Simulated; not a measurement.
# ThPt2Si2 (ThCr2Si2 type): from the first guess to the electronic structure

Task: find the zero-pressure cell of ThPt2Si2 (ThCr2Si2 type) and describe its electrons.

Method: DFT PBE, scalar-relativistic, plane waves, PAW.

1 further run of the same task is left out (it didn't finish).

## Step 1: The starting structure

The structure is tetragonal, space group I4/mmm (No. 139). The conventional cell has a = 4.180 Å, b = 4.180 Å, c = 10.948 Å, α = 90.00°, β = 90.00°, γ = 90.00°. Around Th (site symmetry 4/mmm) lie 8 Si at 3.26 Å and 8 Pt at 3.44 Å. Pt (site symmetry -4m2) is surrounded by 4 Si at 2.49 Å. Around Si (site symmetry 4mm) lie 4 Pt at 2.49 Å and 1 Si at 2.76 Å and 4 Th at 3.26 Å.

Structure file:

```cif
data_structure
_symmetry_space_group_name_H-M 'P 1'
_symmetry_Int_Tables_number 1
_cell_length_a 6.2211
_cell_length_b 6.2211
_cell_length_c 6.2211
_cell_angle_alpha 140.734
_cell_angle_beta 140.734
_cell_angle_gamma 56.740
_cell_volume 95.66
loop_
_atom_site_label
_atom_site_type_symbol
_atom_site_fract_x
_atom_site_fract_y
_atom_site_fract_z
_atom_site_occupancy
Th1 Th 0.00000 0.00000 0.00000 1
Pt1 Pt 0.75000 0.25000 0.50000 1
Pt2 Pt 0.25000 0.75000 0.50000 1
Si1 Si 0.37400 0.37400 0.00000 1
Si2 Si 0.62600 0.62600 0.00000 1
```

## Step 2: At the starting volume (PBE, 6×6×6 mesh)

File input.yaml:

```yaml
crystal:
  lattice:
    - [-2.0902310432, 2.0902310432, 5.4739218902]
    - [2.0902310432, -2.0902310432, 5.4739218902]
    - [2.0902310432, 2.0902310432, -5.4739218902]
  atoms:
    - { symbol: Th, position: [0.0, 0.0, 0.0] }
    - { symbol: Pt, position: [0.75, 0.25, 0.5] }
    - { symbol: Pt, position: [0.25, 0.75, 0.5] }
    - { symbol: Si, position: [0.374, 0.374, 0.0] }
    - { symbol: Si, position: [0.626, 0.626, 0.0] }
basis:
  ecutwfc: 420
  ecutrho_ratio: 4
kpoints:
  mp_grid: { grid: [6, 6, 6] }
hamiltonian:
  xc: pbe
scf:
  occupations: { method: gaussian, width: 0.05 }
output:
  forces: true
  stress: true
  eigenvalues: true
```

The run is started by

```console
> dft run input.yaml --threads 4 --pin off --max-ram 8192MiB --backend cpu --events-out ev --progress --plain --runs-dir out
```

Output, shortened:

```text
Warning: RAYON_NUM_THREADS=4 ignored (pool sized by the plan → 4); use --threads N
[...]
Pseudopotentials: kind: paw
Pseudopotential: Th, paw, valence charge 12, recommended cutoff 420 eV (normal), Th.paw
Pseudopotential: Pt, paw, valence charge 18, recommended cutoff 420 eV (normal), Pt.paw
Pseudopotential: Si, paw, valence charge 4, recommended cutoff 420 eV (normal), Si.paw
Functional definition: PBE
[...]
Crystal: 5 atoms, lattice volume = 95.664 Å³
Basis set: ecut = 420 eV, 1863 PW (Γ), FFT grids on a1+a3, a2+a3, a3, exchange–correlation on 60×60×90 points (8 copies of the dense FFT grid, shifted against one another)
Bands: 34, of which v1, the nominal top of the filled ones, is band 28 counted from 1 (27 counted from 0)
[...]
SCF converged after 7 iterations
Free energy (F): -39555.977278 eV
[...]
E sigma→0 (E₀):  -39555.974065 eV
Entropy (-TS):   -0.006427 eV (-1.285 meV/atom)
Fermi energy:    15.879021 eV
[...]
--- Forces (eV/Å), atoms counted from 1 ---
  atom   1  Th    -0.00000000     0.00000000     0.00000000
  atom   2  Pt     0.00000000     0.00000000     0.00000000
  atom   3  Pt     0.00000000    -0.00000000     0.00000000
  atom   4  Si     0.00000000     0.00000000     0.72609035
  atom   5  Si     0.00000000     0.00000000    -0.72609035
[...]
--- Stress (GPa, compression-positive) ---
       -2.276094       0.000000       0.000000
        0.000000      -2.276094      -0.000000
        0.000000       0.000000     -13.245292
  P = ⅓ Tr σ = -5.9325 GPa (-59.325 kbar)
--- Band table (eV; the first three rows and the last of 30) ---
[...]
```

It took 1.8 s on 4 threads of Arm Neoverse V1, shared host; peak memory 0.46 GiB.

This gives: volume 19.133 Å³/atom, pressure -5.93 GPa, no gap.

## Step 3: Shape and atoms relaxed at this volume (PBE, 6×6×6 mesh)

Changes to input.yaml since step 2:

```diff
@@ -24 +24,5 @@
   eigenvalues: true
+relax:
+  f_tol: 0.04
+  max_steps: 40
+  cell: { stress_tol: 0.4, fix: [volume] }
```

The run is started by

```console
> dft run input.yaml --threads 4 --pin off --max-ram 8192MiB --backend cpu --events-out ev --progress --plain --runs-dir out
```

Output:

```text
Warning: RAYON_NUM_THREADS=4 ignored (pool sized by the plan → 4); use --threads N
basis.fft_grid_basis auto: the FFT boxes are laid along the combinations [[1, 0, 1], [0, 1, 1], [0, 0, 1]] of the cell's own vectors, 4.180, 4.180 and 6.221 Å long. The dense box has 30×30×45 points. Along the cell's own vectors, as sized, it would have 45×45×45, 2.25 times as many. Of the 16 symmetry operations that the crystal satisfies within crystal.symmetry.tolerance (time reversal apart; of a slab, those that keep its plane) the dense box along the cell's own vectors carries 16, and the one as laid loses 12 of those. basis.fft_grid_basis: typed keeps the cell's own vectors: state it where this run's energies or levels are differenced outside the engine with another run's, or held beside a run that keeps those vectors.
Engine: dft, aarch64-unknown-linux-gnu
Pseudopotentials: kind: paw
Pseudopotential: Th, paw, valence charge 12, recommended cutoff 420 eV (normal), Th.paw
Pseudopotential: Pt, paw, valence charge 18, recommended cutoff 420 eV (normal), Pt.paw
Pseudopotential: Si, paw, valence charge 4, recommended cutoff 420 eV (normal), Si.paw
Functional definition: PBE
  parameter kappa = 0.804
  parameter beta = 0.06672455060314922
  exchange = pbe_x(kappa = kappa, mu = beta*pi^2/3)
  correlation = pbe_c(beta = beta)
Crystal: 5 atoms, lattice volume = 95.664 Å³
Basis set: ecut = 420 eV, 1863 PW (Γ), FFT grids on a1+a3, a2+a3, a3, exchange–correlation on 60×60×90 points (8 copies of the dense FFT grid, shifted against one another)
Bands: 34, of which v1, the nominal top of the filled ones, is band 28 counted from 1 (27 counted from 0)
Symmetry: 16 space group operations
Space group: I4/mmm (ITA 139), of the structure as read, at distance tolerance 4.6e-5 Å
k-points: 30 of 216
Non-local potential: Th, projectors of the file, l = 0: 3, l = 1: 2, l = 2: 2, l = 3: 3
Non-local potential: Pt, projectors of the file, l = 0: 3, l = 1: 2, l = 2: 2, l = 3: 1
Non-local potential: Si, projectors of the file, l = 0: 2, l = 1: 2, l = 2: 2
PAW form: soft (Blöchl's): semilocal exchange-correlation on the pseudo side does not see the compensation charge
PAW one-centre angular grid: Th, 590 points (default); XC on 64 Gauss nodes
PAW one-centre angular grid: Pt, 590 points (default); XC on 64 Gauss nodes
PAW one-centre angular grid: Si, 110 points (default); XC on 64 Gauss nodes
Initial density: superposition of atomic densities (neutral atoms: chi_scale 0, normalization atom), corrected by the library's trained network
Initial wavefunctions: pseudopotential atomic-orbital guess
Functional: x = pbe(κ = 0.804, μ = 0.2195149727645171), c = pbe(β = 0.06672455060314922)
SCF iter   1: F=—  HF=-39555.974995 eV  |F-HF|=—  |Δ(HF+E_count)|=         —  Δρ=3.46e-3  dr2=6.13e-3  ethr=1.77e-3  ⟨swp⟩=6.0  Hψ=3930  notcnv=0
preconditioner: auto → Kerker (q_TF=auto, 2.495 Å⁻¹)  [metal: Δε(μ)=0.019 eV  Ē_g=7.821 eV  σ=0.050 eV  W_gap=0.21  n_scr=32 (ndim 8)  ℏωp=23.4 eV  f_vac=0.000  D(μ)=5.10/eV (n_scr^D=36)]
SCF iter   2: F=—  HF=-39555.977011 eV  |F-HF|=—  |Δ(HF+E_count)|=   2.02e-3  Δρ=1.74e-3  dr2=1.83e-3  ethr=1.10e-5  ⟨swp⟩=2.1  Hψ=1747  notcnv=0
SCF iter   3: F=—  HF=-39555.977245 eV  |F-HF|=—  |Δ(HF+E_count)|=   2.34e-4  Δρ=8.49e-4  dr2=4.75e-4  ethr=3.27e-6  ⟨swp⟩=2.1  Hψ=1119  notcnv=0  defer=1
SCF iter   4: F=—  HF=-39555.977282 eV  |F-HF|=—  |Δ(HF+E_count)|=   3.74e-5  Δρ=1.44e-4  dr2=3.78e-5  ethr=8.48e-7  ⟨swp⟩=2.1  Hψ=1398  notcnv=0  defer=1
SCF iter   5: F=—  HF=-39555.977278 eV  |F-HF|=—  |Δ(HF+E_count)|=   3.51e-6  Δρ=5.01e-5  dr2=4.26e-6  ethr=6.74e-8  ⟨swp⟩=2.2  Hψ=1448  notcnv=0  defer=1
SCF iter   6: F=—  HF=-39555.977278 eV  |F-HF|=—  |Δ(HF+E_count)|=   1.38e-7  Δρ=1.37e-5  dr2=3.46e-7  ethr=7.61e-9  ⟨swp⟩=2.3  Hψ=1280  notcnv=0  defer=1
SCF iter   7: F=-39555.977278 eV  HF=-39555.977278 eV  |F-HF|=5.60e-10  |Δ(HF+E_count)|=   3.14e-8  Δρ=1.65e-6  dr2=2.66e-9  ethr=1.79e-10  ⟨swp⟩=8.7  Hψ=4036  notcnv=0
SCF 1 converged in 7 iterations: F = -39555.977278 eV  dr2 = 2.66e-9
relax step   1: F+E_penalty+E_count = -39555.97727831 eV  Δ(F+E_penalty+E_count) = +0.000e0 eV  max|allowed force component| = 7.261e-1 eV/Å  Δτ_max = 0.0000 Å  P = -5.932 GPa  Ω = 95.664 Å³  fix = [volume]  reactions: volume -5.932 GPa  (7 SCF iters, dr2 threshold 1.00e-7 eV, accepted)
[... 14 lines left out ...]
relax step   2: F+E_penalty+E_count = -39556.26617530 eV  Δ(F+E_penalty+E_count) = -2.889e-1 eV  max|allowed force component| = 2.633e-1 eV/Å  Δτ_max = 0.0426 Å  P = -7.517 GPa  Ω = 95.664 Å³  energy of the carried Pulay correction = +1.120e-15 eV  fix = [volume]  reactions: volume -7.517 GPa  (7 SCF iters, dr2 threshold 5.00e-7 eV, accepted)
[... 11 lines left out ...]
relax step   3: F+E_penalty+E_count = -39556.30806142 eV  Δ(F+E_penalty+E_count) = -4.189e-2 eV  max|allowed force component| = 3.197e-1 eV/Å  Δτ_max = 0.0186 Å  P = -7.392 GPa  Ω = 95.664 Å³  energy of the carried Pulay correction = -3.707e-18 eV  fix = [volume]  reactions: volume -7.392 GPa  (7 SCF iters, dr2 threshold 5.00e-7 eV, accepted)
[... 9 lines left out ...]
relax step   4: F+E_penalty+E_count = -39556.31644241 eV  Δ(F+E_penalty+E_count) = -8.381e-3 eV  max|allowed force component| = 3.540e-2 eV/Å  Δτ_max = 0.0225 Å  P = -7.157 GPa  Ω = 95.664 Å³  energy of the carried Pulay correction = +1.483e-17 eV  fix = [volume]  reactions: volume -7.157 GPa  (5 SCF iters, dr2 threshold 5.00e-7 eV, accepted)
[... 10 lines left out ...]
relax step   5: F+E_penalty+E_count = -39556.31681438 eV  Δ(F+E_penalty+E_count) = -3.720e-4 eV  max|allowed force component| = 3.530e-2 eV/Å  Δτ_max = 0.0000 Å  P = -7.147 GPa  Ω = 95.664 Å³  fix = [volume]  reactions: volume -7.147 GPa  stress off target by 1.34e-1 GPa on what of the cell is left free  SCF on the basis re-selected at this cell (its energy is not comparable with the rows above)  (5 SCF iters)
basis re-selected at this cell: Δ(F+E_penalty+E_count) = -3.720e-4 eV, ΔP = +0.010 GPa vs the last step (what re-selecting the basis moved, of the pressure what is left beyond the Pulay correction that the steps carried, after the strain that the cell walked since its last selection, with what the two solves' SCF thresholds leave and, on support functions, any second-order correction that the steps lacked; it is no measure of the basis error at this ecutwfc). The dense FFT grid was sized anew with the basis: this SCF ran on 30×30×40 points, the steps before it on 30×30×45, so part of this shift can come from that change (see relax.cell in the input reference). This SCF's stress stands 1.34e-1 GPa from its target on what of the cell is left free (relax.cell.stress_tol is 4.00e-1 GPa) and its largest allowed force component is 3.53e-2 eV/Å (relax.f_tol is 4.00e-2 eV/Å): within both
SCF converged after 5 iterations
Free energy (F): -39556.316814 eV
Harris-Foulkes:  -39556.316814 eV  (|F-HF|=4.37e-11)
Internal energy: -39556.309933 eV  (E = F + TS)
E sigma→0 (E₀):  -39556.313374 eV
Entropy (-TS):   -0.006881 eV (-1.376 meV/atom)
Fermi energy:    15.832325 eV
--- Per-component energies (eV) ---
  E_band       = -462.765786
  E_kinetic    = 1581.244439
  E_local      = -5281.385666  (includes V_loc(G=0)·N_el)
  E_nonlocal   = 603.953766
  E_hartree    = 2070.228908
  E_xc         = -1024.401836
  E_vxc        = -878.915989  (∫ρ·V_xc dr)
  E_paw        = -31981.183025  (= ΣΔE_a)
  E_vpaw       = -628.121188  (= ΣTr[D̂ρ^β])
  E_aug_tail   = 0.000386  (compensation charges beyond the density's cutoff)
  E_ewald      = -5524.766904
  E_smearing   = -0.006881  (= −TS)
  E_closure    = 0.000000  (closes the sum)
  Σ components = -39556.316814   (vs F -39556.316814, Δ=0.00e0)
--- Forces (eV/Å), atoms counted from 1 ---
  atom   1  Th    -0.00000000     0.00000000    -0.00000000
  atom   2  Pt    -0.00000000    -0.00000000     0.00000000
  atom   3  Pt     0.00000000    -0.00000000     0.00000000
  atom   4  Si    -0.00000000     0.00000000     0.03530046
  atom   5  Si    -0.00000000     0.00000000    -0.03530046
  max |Σ_I F_I| component: 4.16e-17 eV/Å
--- Stress (GPa, compression-positive) ---
       -7.079770      -0.000000      -0.000000
       -0.000000      -7.079770      -0.000000
        0.000000      -0.000000      -7.280950
  P = ⅓ Tr σ = -7.1468 GPa (-71.468 kbar)
--- Band table (eV; the first three rows and the last of 30) ---
  k-point 0: bands = ["-82.8408", "-82.8364", "-37.1088", "-37.1088", "-37.0902", "-37.0765", "-37.0395", "-37.0395", "-24.0833", "-2.0180", "-1.8890", "-1.8890", "4.7131", "7.7630", "9.2161", "10.7435", "10.8014", "10.8014", "12.4629", "12.4629", "12.5616", "13.0938", "13.1632", "13.4985", "13.8306", "13.8306", "14.5488", "14.7325", "16.1094", "16.1094", "16.8943", "17.5638", "17.8863", "18.0161"]
[... 3 lines left out ...]
--- Relaxed structure (4 steps of the walk, 4 accepted, 1 SCFs on fresh bases) ---
  F+E_penalty+E_count = -39556.31681438 eV   max|allowed force component| = 3.530e-2 eV/Å   (the final SCF, on the basis selected at the relaxed cell)
  cell:  # Å, volume = 95.6637 Å³
    - [-2.1812011536336, 2.1812011536336, 5.0268479070900485]
    - [2.1812011536336, -2.1812011536336, 5.0268479070900485]
    - [2.1812011536336, 2.1812011536336, -5.0268479070900485]
  atoms:
    - { symbol: Th, position: [6.338137484506289e-20, 6.338137484506297e-20, 8.594894483522511e-35] }
    - { symbol: Pt, position: [0.75, 0.25, 0.5] }
    - { symbol: Pt, position: [0.25, 0.75, 0.5] }
    - { symbol: Si, position: [0.3775309065331719, 0.3775309065331719, -3.7359024790052085e-35] }
    - { symbol: Si, position: [0.6224690934668281, 0.6224690934668281, -2.932762324951525e-35] }
```

It took 10 s on 4 threads of Arm Neoverse V1, shared host; peak memory 0.49 GiB.

Step by step:

| step | energy from step 1 (meV/atom) | largest force component (eV/Å) | pressure (GPa) | volume (Å³/atom) |
| --- | --- | --- | --- | --- |
| 1 | 0.0 | 0.726 | -5.93 | 19.133 |
| 2 | -57.8 | 0.263 | -7.52 | 19.133 |
| 3 | -66.2 | 0.320 | -7.39 | 19.133 |
| 4 | -67.8 | 0.035 | -7.16 | 19.133 |
| 5 | -67.9 | 0.035 | -7.15 | 19.133 |

Step 1 is the start. Step 5 repeats the geometry before it on a plane-wave basis chosen anew for the final cell, which shifts the energy by -0.1 meV/atom.

In short: volume 19.133 Å³/atom, pressure -7.15 GPa, no gap.

## Step 4: Next volume: 18.221 Å³/atom, shape and atoms relaxed (PBE, 6×6×6 mesh)

File input.yaml:

```yaml
crystal:
  lattice:
    - [-2.1459944415, 2.1459944415, 4.9457096833]
    - [2.1459944415, -2.1459944415, 4.9457096833]
    - [2.1459944415, 2.1459944415, -4.9457096833]
  atoms:
    - { symbol: Th, position: [0.0, 0.0, 0.0] }
    - { symbol: Pt, position: [0.75, 0.25, 0.5] }
    - { symbol: Pt, position: [0.25, 0.75, 0.5] }
    - { symbol: Si, position: [0.3775309065, 0.3775309065, 0.0] }
    - { symbol: Si, position: [0.6224690935, 0.6224690935, 0.0] }
basis:
  ecutwfc: 420
  ecutrho_ratio: 4
kpoints:
  mp_grid: { grid: [6, 6, 6] }
hamiltonian:
  xc: pbe
scf:
  occupations: { method: gaussian, width: 0.05 }
output:
  forces: true
  stress: true
  eigenvalues: true
relax:
  f_tol: 0.04
  max_steps: 40
  cell: { stress_tol: 0.4, fix: [volume] }
```

The run is started by

```console
> dft run input.yaml --threads 4 --pin off --max-ram 8192MiB --backend cpu --events-out ev --progress --plain --runs-dir out
```

Output, shortened:

```text
Warning: RAYON_NUM_THREADS=4 ignored (pool sized by the plan → 4); use --threads N
[...]
Pseudopotentials: kind: paw
Pseudopotential: Th, paw, valence charge 12, recommended cutoff 420 eV (normal), Th.paw
Pseudopotential: Pt, paw, valence charge 18, recommended cutoff 420 eV (normal), Pt.paw
Pseudopotential: Si, paw, valence charge 4, recommended cutoff 420 eV (normal), Si.paw
Functional definition: PBE
[...]
Crystal: 5 atoms, lattice volume = 91.106 Å³
[...]
    - [2.131013996298391, -2.131013996298391, 5.015488056866846]
    - [2.131013996298391, 2.131013996298391, -5.015488056866846]
  atoms:
    - { symbol: Th, position: [1.266430457695219e-34, -3.635908578123422e-34, -3.343013804745893e-34] }
    - { symbol: Pt, position: [0.75, 0.25, 0.49999999999999994] }
    - { symbol: Pt, position: [0.25, 0.75, 0.49999999999999994] }
    - { symbol: Si, position: [0.38104615896535343, 0.38104615896535343, 3.1965077491791577e-34] }
    - { symbol: Si, position: [0.6189538410346466, 0.6189538410346466, 4.215476991176586e-34] }
```

Run time: 8 s. Hardware: 4 threads of Arm Neoverse V1, shared host; peak memory 0.5 GiB.

The steps of the relaxation:

| step | energy from step 1 (meV/atom) | largest force component (eV/Å) | pressure (GPa) | volume (Å³/atom) |
| --- | --- | --- | --- | --- |
| 1 | 0.0 | 0.346 | 0.13 | 18.221 |
| 2 | -2.6 | 0.150 | -0.53 | 18.221 |
| 3 | -2.9 | 0.028 | -0.87 | 18.221 |
| 4 | -2.9 | 0.028 | -0.87 | 18.221 |

Step 1 is the start. Step 4 repeats the geometry before it on a plane-wave basis chosen anew for the final cell, which leaves the energy as it was.

Result: volume 18.221 Å³/atom, pressure -0.87 GPa, metallic.

## Step 5: Volume 18.112 Å³/atom, shape and atoms relaxed (PBE, 6×6×6 mesh)

File input.yaml:

```yaml
crystal:
  lattice:
    - [-2.1267518541, 2.1267518541, 5.0054568121]
    - [2.1267518541, -2.1267518541, 5.0054568121]
    - [2.1267518541, 2.1267518541, -5.0054568121]
  atoms:
    - { symbol: Th, position: [0.0, 0.0, 0.0] }
    - { symbol: Pt, position: [0.75, 0.25, 0.5] }
    - { symbol: Pt, position: [0.25, 0.75, 0.5] }
    - { symbol: Si, position: [0.381046159, 0.381046159, 0.0] }
    - { symbol: Si, position: [0.618953841, 0.618953841, 0.0] }
basis:
  ecutwfc: 420
  ecutrho_ratio: 4
kpoints:
  mp_grid: { grid: [6, 6, 6] }
hamiltonian:
  xc: pbe
scf:
  occupations: { method: gaussian, width: 0.05 }
output:
  forces: true
  stress: true
  eigenvalues: true
relax:
  f_tol: 0.01
  max_steps: 40
  cell: { stress_tol: 0.1, fix: [volume] }
```

The run is started by

```console
> dft run input.yaml --threads 4 --pin off --max-ram 8192MiB --backend cpu --events-out ev --progress --plain --runs-dir out
```

Output, shortened:

```text
Warning: RAYON_NUM_THREADS=4 ignored (pool sized by the plan → 4); use --threads N
[...]
Pseudopotentials: kind: paw
Pseudopotential: Th, paw, valence charge 12, recommended cutoff 420 eV (normal), Th.paw
Pseudopotential: Pt, paw, valence charge 18, recommended cutoff 420 eV (normal), Pt.paw
Pseudopotential: Si, paw, valence charge 4, recommended cutoff 420 eV (normal), Si.paw
Functional definition: PBE
[...]
Crystal: 5 atoms, lattice volume = 90.560 Å³
[...]
  cell:  # Å, volume = 90.5602 Å³
    - [-2.1267518541, 2.1267518541, 5.0054568121]
    - [2.1267518541, -2.1267518541, 5.0054568121]
    - [2.1267518541, 2.1267518541, -5.0054568121]
  atoms:
    - { symbol: Th, position: [0.0, 0.0, 0.0] }
    - { symbol: Pt, position: [0.75, 0.25000000000000006, 0.5] }
    - { symbol: Pt, position: [0.25000000000000006, 0.75, 0.5] }
    - { symbol: Si, position: [0.38104615900000005, 0.38104615900000005, 0.0] }
    - { symbol: Si, position: [0.6189538410000001, 0.6189538410000001, 0.0] }
```

Run time: 3.9 s. Hardware: 4 threads of Arm Neoverse V1, shared host; peak memory 0.49 GiB.

Step by step:

| step | energy from step 1 (meV/atom) | largest force component (eV/Å) | pressure (GPa) | volume (Å³/atom) |
| --- | --- | --- | --- | --- |
| 1 | 0.0 | 0.004 | 0.13 | 18.112 |
| 2 | 0.0 | 0.004 | 0.13 | 18.112 |

Step 1 is the start. Step 2 repeats the geometry before it on a plane-wave basis chosen anew for the final cell, which leaves the energy as it was.

This gives: volume 18.112 Å³/atom, pressure 0.13 GPa, a metal on this mesh.

## Step 6: The same volume on a finer mesh, shape and atoms relaxed

Changes to input.yaml since step 5:

```diff
@@ -15,3 +15,3 @@
 kpoints:
-  mp_grid: { grid: [6, 6, 6] }
+  mp_grid: { grid: [10, 10, 10] }
 hamiltonian:
```

The run is started by

```console
> dft run input.yaml --threads 4 --pin off --max-ram 8192MiB --backend cpu --events-out ev --progress --plain --runs-dir out
```

Output, shortened:

```text
Warning: RAYON_NUM_THREADS=4 ignored (pool sized by the plan → 4); use --threads N
[...]
Pseudopotentials: kind: paw
Pseudopotential: Th, paw, valence charge 12, recommended cutoff 420 eV (normal), Th.paw
Pseudopotential: Pt, paw, valence charge 18, recommended cutoff 420 eV (normal), Pt.paw
Pseudopotential: Si, paw, valence charge 4, recommended cutoff 420 eV (normal), Si.paw
Functional definition: PBE
[...]
Crystal: 5 atoms, lattice volume = 90.560 Å³
[...]
    - [2.1321182276708655, 2.1321182276708655, -4.980291840385028]
  atoms:
    - { symbol: Th, position: [-2.5992484918409798e-20, -2.5992484918409572e-20, 1.0357495961018336e-34] }
    - { symbol: Pt, position: [0.75, 0.25000000000000006, 0.49999999999999994] }
    - { symbol: Pt, position: [0.25000000000000006, 0.75, 0.49999999999999994] }
    - { symbol: Si, position: [0.3806621955007401, 0.3806621955007401, -4.911783972270814e-35] }
    - { symbol: Si, position: [0.6193378044992599, 0.6193378044992599, -8.107522567180468e-36] }
```

Run time: 17 s. Hardware: 4 threads of Arm Neoverse V1, shared host; peak memory 0.62 GiB.

Step by step:

| step | energy from step 1 (meV/atom) | largest force component (eV/Å) | pressure (GPa) | volume (Å³/atom) |
| --- | --- | --- | --- | --- |
| 1 | 0.0 | 0.000 | 0.23 | 18.112 |
| 2 | -0.2 | 0.002 | 0.36 | 18.112 |
| 3 | -0.2 | 0.002 | 0.36 | 18.112 |

Step 1 is the start. Step 3 repeats the geometry before it on a plane-wave basis chosen anew for the final cell, which leaves the energy as it was. The run keeps the 16 symmetry operations that it found, so it can't reach a distortion that breaks them.

This gives: volume 18.112 Å³/atom, pressure 0.36 GPa, a metal on this mesh.

[end of part 1 of 2]
